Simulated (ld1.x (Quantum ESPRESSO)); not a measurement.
# A PAW potential for Er, from input to tests, part 2 of 2

Aim: build the potential from the settings below, then test how well it stands in for the atom: other configurations, scattering, ghost states and the plane-wave cutoff that it needs.

ld1.x (Quantum ESPRESSO) 7.5; LDA (PW92), scalar-relativistic. The steps go on from the part before.

### 3 Configuration tests

Input file Er.test.in:

```
 &input
   title='Er', zed=68., rel=1, dft='PW', iswitch=2,
   config='[Xe] 4f12 5d0 6s1.5 6p0.5'
 /
 &test
   file_pseudo='Er.UPF', nconf=10,
   configts(1)='4f12 5s2 5p6 5d0 6s1.5 6p0.5',
   configts(2)='4f12 5s2 5p6 5d0 6s2 6p0',
   configts(3)='4f12 5s2 5p6 5d0 6s1 6p0',
   configts(4)='4f12 5s2 5p6 5d0 6s0 6p0',
   configts(5)='4f13 5s2 5p6 5d0 6s0 6p0',
   configts(6)='4f12 5s2 5p5 5d0 6s2 6p0',
   configts(7)='4f11 5s2 5p6 5d0 6s2 6p0',
   configts(8)='4f12 5s2 5p6 5d0 6s1.5 6p0',
   configts(9)='4f12 5s2 5p6 5d0 6s1.5 6p0.5', lsdts(9)=1,
   configts(10)='4f12 5s2 5p6 5d0 6s2 6p0', lsdts(10)=1
 /
```

The run is started by

```
$ ld1.x < Er.test.in > Er.test.out
```

Er.test.out, the pseudopotential blocks:

```text
     ---------------------- Testing the pseudopotential ----------------------

     Er
     scalar relativistic calculation

     atomic number is 68.00   valence charge is 22.00
     dft =SLA  PW   NOGX NOGC   lsd =0 sic =0 latt =0  beta=0.20 tr2=1.0E-14
     mesh =1267 r(mesh) = 100.03222 xmin = -7.00 dx = 0.01250

     n l     nl             e AE (Ry)        e PS (Ry)    De AE-PS (Ry)
     4 3     4F   1(12.00)       -0.30451       -0.30465        0.00014
     1 0     5S   1( 2.00)       -3.88327       -3.88337        0.00011
     2 1     5P   1( 6.00)       -2.00888       -2.00898        0.00010
     3 2     5D   1( 0.00)       -0.12105       -0.12110        0.00005
     2 0     6S   1( 1.50)       -0.32729       -0.32733        0.00004
     3 1     6P   1( 0.50)       -0.11396       -0.11399        0.00002

     eps = 8.0E-15  iter = 11

     Etot =  -26156.113503 Ry,  -13078.056752 Ha, -355872.053615 eV
     Etotps =  -869.518992 Ry,    -434.759496 Ha,  -11830.408569 eV

     Ekin =     718.305728 Ry,     359.152864 Ha,    9773.047310 eV
     Encl =   -1421.527651 Ry,    -710.763826 Ha,  -19340.868991 eV
     Ehrt =     372.377123 Ry,     186.188562 Ha,    5066.448862 eV
     Ecxc =    -538.674192 Ry,    -269.337096 Ha,   -7329.035750 eV
     (Ecc =     -38.023800 Ry,     -19.011900 Ha,    -517.340148 eV)

     ---------------------- End of pseudopotential test ----------------------

     ---------------------- Testing the pseudopotential ----------------------

     Er
     scalar relativistic calculation

     atomic number is 68.00   valence charge is 22.00
     dft =SLA  PW   NOGX NOGC   lsd =0 sic =0 latt =0  beta=0.20 tr2=1.0E-14
     mesh =1267 r(mesh) = 100.03222 xmin = -7.00 dx = 0.01250

     n l     nl             e AE (Ry)        e PS (Ry)    De AE-PS (Ry)
     4 3     4F   1(12.00)       -0.24675       -0.24709        0.00035
     1 0     5S   1( 2.00)       -3.82367       -3.82365       -0.00002
     2 1     5P   1( 6.00)       -1.94984       -1.94983       -0.00001
     3 2     5D   1( 0.00)       -0.07925       -0.07923       -0.00002
     2 0     6S   1( 2.00)       -0.29294       -0.29299        0.00004
     3 1     6P   1( 0.00)       -0.08688       -0.08692        0.00004

     eps = 5.7E-16  iter = 12

     Etot =  -26156.218164 Ry,  -13078.109082 Ha, -355873.477592 eV
     Etotps =  -869.623693 Ry,    -434.811846 Ha,  -11831.833098 eV
     dEtot_ae =      -0.104660 Ry
     dEtot_ps =      -0.104701 Ry,   Delta E=       0.000041 Ry

     Ekin =     718.352351 Ry,     359.176176 Ha,    9773.681642 eV
     Encl =   -1422.879049 Ry,    -711.439525 Ha,  -19359.255696 eV
     Ehrt =     373.625270 Ry,     186.812635 Ha,    5083.430769 eV
     Ecxc =    -538.722265 Ry,    -269.361132 Ha,   -7329.689813 eV
     (Ecc =     -38.023800 Ry,     -19.011900 Ha,    -517.340148 eV)

     ---------------------- End of pseudopotential test ----------------------

     ---------------------- Testing the pseudopotential ----------------------

     Er
     scalar relativistic calculation

     atomic number is 68.00   valence charge is 22.00
     dft =SLA  PW   NOGX NOGC   lsd =0 sic =0 latt =0  beta=0.20 tr2=1.0E-14
     mesh =1267 r(mesh) = 100.03222 xmin = -7.00 dx = 0.01250

     n l     nl             e AE (Ry)        e PS (Ry)    De AE-PS (Ry)
     4 3     4F   1(12.00)       -0.73681       -0.73615       -0.00066
     1 0     5S   1( 2.00)       -4.31912       -4.31904       -0.00009
     2 1     5P   1( 6.00)       -2.44368       -2.44365       -0.00003
     3 2     5D   1( 0.00)       -0.51023       -0.51051        0.00028
     2 0     6S   1( 1.00)       -0.68584       -0.68586        0.00002
     3 1     6P   1( 0.00)       -0.41302       -0.41301       -0.00000

     eps = 6.4E-16  iter = 14

     Etot =  -26155.733148 Ry,  -13077.866574 Ha, -355866.878623 eV
     Etotps =  -869.138467 Ry,    -434.569233 Ha,  -11825.231257 eV
     dEtot_ae =       0.380355 Ry
     dEtot_ps =       0.380525 Ry,   Delta E=      -0.000171 Ry

     Ekin =     718.100075 Ry,     359.050037 Ha,    9770.249248 eV
     Encl =   -1411.937922 Ry,    -705.968961 Ha,  -19210.394079 eV
     Ehrt =     363.121031 Ry,     181.560516 Ha,    4940.513320 eV
     Ecxc =    -538.421650 Ry,    -269.210825 Ha,   -7325.599746 eV
     (Ecc =     -38.023800 Ry,     -19.011900 Ha,    -517.340148 eV)

     ---------------------- End of pseudopotential test ----------------------

     ---------------------- Testing the pseudopotential ----------------------

     Er
     scalar relativistic calculation

     atomic number is 68.00   valence charge is 22.00
     dft =SLA  PW   NOGX NOGC   lsd =0 sic =0 latt =0  beta=0.20 tr2=1.0E-14
     mesh =1267 r(mesh) = 100.03222 xmin = -7.00 dx = 0.01250

     n l     nl             e AE (Ry)        e PS (Ry)    De AE-PS (Ry)
     4 3     4F   1(12.00)       -1.30493       -1.30237       -0.00256
     1 0     5S   1( 2.00)       -4.89487       -4.89435       -0.00052
     2 1     5P   1( 6.00)       -3.01511       -3.01483       -0.00028
     3 2     5D   1( 0.00)       -1.00410       -1.00495        0.00085
     2 0     6S   1( 0.00)       -1.09403       -1.09413        0.00010
     3 1     6P   1( 0.00)       -0.74535       -0.74534       -0.00001

     eps = 8.3E-15  iter = 16

     Etot =  -26154.839323 Ry,  -13077.419661 Ha, -355854.717506 eV
     Etotps =  -868.244233 Ry,    -434.122116 Ha,  -11813.064584 eV
     dEtot_ae =       1.274181 Ry
     dEtot_ps =       1.274759 Ry,   Delta E=      -0.000579 Ry

     Ekin =     717.580415 Ry,     358.790208 Ha,    9763.178919 eV
     Encl =   -1399.144644 Ry,    -699.572322 Ha,  -19036.332657 eV
     Ehrt =     351.439892 Ry,     175.719946 Ha,    4781.583315 eV
     Ecxc =    -538.119895 Ry,    -269.059948 Ha,   -7321.494161 eV
     (Ecc =     -38.023800 Ry,     -19.011900 Ha,    -517.340148 eV)

     ---------------------- End of pseudopotential test ----------------------
```

6 tests gave no usable energy difference (4f13 5s2 5p6 5d0 6s0 6p0; 4f12 5s2 5p5 5d0 6s2 6p0; 4f11 5s2 5p6 5d0 6s2 6p0; 4f12 5s2 5p6 5d0 6s1.5 6p0); the test run stopped with "negative rho".

Energies count from the reference configuration 4f12 5s2 5p6 5d0 6s1.5 6p0.5; the error is all-electron less pseudo.

| valence configuration | charge | ΔE all-electron (eV) | error AE − PS (meV) |
| --- | --- | --- | --- |
| 4f12 5s2 5p6 5d0 6s2 6p0 | 0 | -1.424 | +0.6 |
| 4f12 5s2 5p6 5d0 6s1 6p0 | +1 | 5.175 | -2.3 |
| 4f12 5s2 5p6 5d0 6s0 6p0 | +2 | 17.336 | -7.9 |

### 4 Does it scatter like the atom?

Taken from the files of the generation run. The phase is arctan(r·u′/u) with u = r·R, unwrapped, with energies in Ry. A pole is an energy at which the radial function vanishes at the test radius. The pseudo phase is shifted by a multiple of π to meet the all-electron one at the reference energy. Levels narrower than the energy grid can be missing from the poles. The last column is the largest difference on the grid between −1 and +1 Ry.

| channel | radius (bohr) | reference (Ry) | poles AE | poles PS | window around the reference with phases within 0.05 rad (Ry) | largest difference near zero (rad) |
| --- | --- | --- | --- | --- | --- | --- |
| s | 3.24 | -0.33 | -3.87, 1.34 | -3.87, 1.34 | below 3.6 | 0.000 |
| p | 3.24 | -0.11 | -1.95, 2.48 | -1.95, 2.47 | below 4.6 | 0.001 |
| d | 3.24 | -0.12 | 0.42, 4.56 | 0.43, 4.26 | below 4.4 | 0.007 |
| f | 3.24 | -0.30 | -0.29, 2.87 | -0.29, 2.88 | below 4.3 | 0.001 |

Phases (rad) along the scan:

```csv
E (Ry),d AE,d PS,p AE,p PS
-6.00,1.443,1.446,1.438,1.438
-5.48,1.437,1.440,1.431,1.431
-4.96,1.430,1.433,1.423,1.423
-4.44,1.422,1.425,1.413,1.413
-3.92,1.412,1.416,1.400,1.400
-3.40,1.400,1.404,1.383,1.383
-2.88,1.384,1.388,1.356,1.356
-2.36,1.362,1.367,1.285,1.285
-1.84,1.331,1.336,-1.694,-1.694
-1.32,1.277,1.283,-1.816,-1.816
-0.80,1.153,1.160,-1.905,-1.906
-0.28,0.385,0.390,-2.078,-2.078
0.24,-1.455,-1.450,-2.667,-2.667
0.76,-1.698,-1.691,-4.032,-4.033
1.28,-1.869,-1.860,-4.471,-4.472
1.80,-2.259,-2.255,-4.617,-4.618
2.32,-3.746,-3.767,-4.694,-4.695
2.84,-4.399,-4.401,-4.749,-4.751
3.36,-4.568,-4.568,-4.800,-4.805
3.88,-4.648,-4.654,-4.861,-4.871
4.40,-4.699,-4.742,-4.960,-4.989
4.92,-4.740,-7.002,-5.205,-5.361
```

### 5 Cutoff and ghost test in a Bessel basis

A separate test, outside the generator: the pseudo-atom's Hamiltonian at the reference potential is diagonalised in spherical Bessel functions j_l(qr) that vanish at 20 bohr, with q² up to the cutoff.

All-electron valence levels (Ry): 5s -3.8833, 6s -0.3273, 5p -2.0089, 6p -0.1140, 5d -0.1211, 4f -0.3045. The lowest levels of each channel (Ry) by cutoff; the last column sums, over occupied levels, occupation times the distance from the level at 400 Ry. A positive value at high cutoff is not a bound level.

```csv
cutoff (Ry),s #1,s #2,p #1,p #2,d #1,f #1,Σ f·Δε (mRy)
8,-3.7916,-0.3100,-1.9292,-0.0988,-0.1135,0.0807,5317.9
12,-3.8697,-0.3223,-1.9974,-0.1058,-0.1209,0.0806,4730.3
21,-3.8830,-0.3269,-2.0085,-0.1129,-0.1211,0.0805,4624.9
30,-3.8831,-0.3273,-2.0088,-0.1139,-0.1211,-0.0783,2715.4
45,-3.8833,-0.3274,-2.0089,-0.1140,-0.1211,-0.2767,334.5
55,-3.8833,-0.3274,-2.0089,-0.1140,-0.1211,-0.2980,78.7
80,-3.8833,-0.3274,-2.0089,-0.1140,-0.1211,-0.3037,10.5
90,-3.8833,-0.3274,-2.0089,-0.1140,-0.1211,-0.3040,6.0
100,-3.8833,-0.3274,-2.0089,-0.1140,-0.1211,-0.3044,1.9
140,-3.8833,-0.3274,-2.0089,-0.1140,-0.1211,-0.3045,0.7
180,-3.8833,-0.3274,-2.0089,-0.1140,-0.1211,-0.3045,0.2
400,-3.8833,-0.3274,-2.0089,-0.1140,-0.1211,-0.3045,0.0
```

The sum stays within 10 mRy from 90 Ry and within 1 mRy from 140 Ry. The sum leaves out empty levels, which can need more. Ghost test: no level below the all-electron spectrum of its channel (s, p, d, f tested).

### 6 What came out

What follows sums up all 2 parts.

| quantity | value |
| --- | --- |
| cutoffs for 10 and 1 mRy, occupied levels | 90 Ry and 140 Ry |
| bound ghosts | none found |
| largest test error (AE − PS) | -7.9 meV, for 4f12 5s2 5p6 5d0 6s0 6p0 (6 tests unsolved) |
| largest phase difference near zero energy, channels read | 0.007 rad |
| lowest eigenvalue of the overlap (Bessel basis) | 0.155 (p) |
| density cutoff estimated by the generator | 497 Ry |

By total energies transferability is good where solved: the largest error is 7.9 meV on 17.3 eV, for 4f12 5s2 5p6 5d0 6s0 6p0. The test run broke off, so later configurations gave nothing; the verdict rests on few tests. The potential is hard: the looser tolerance needs 90 Ry. The slowest occupied level is 4f: taken alone it needs 70 Ry to come within 1 mRy, against 25 Ry for 6p. No bound ghost shows below the valence levels. Near zero energy the phases of the channels with partial waves agree within 0.007 rad.

The calculation behind this needed 3 s (wall time) on one thread of Arm Neoverse N1. The machine was shared with other jobs, which can slow a run.
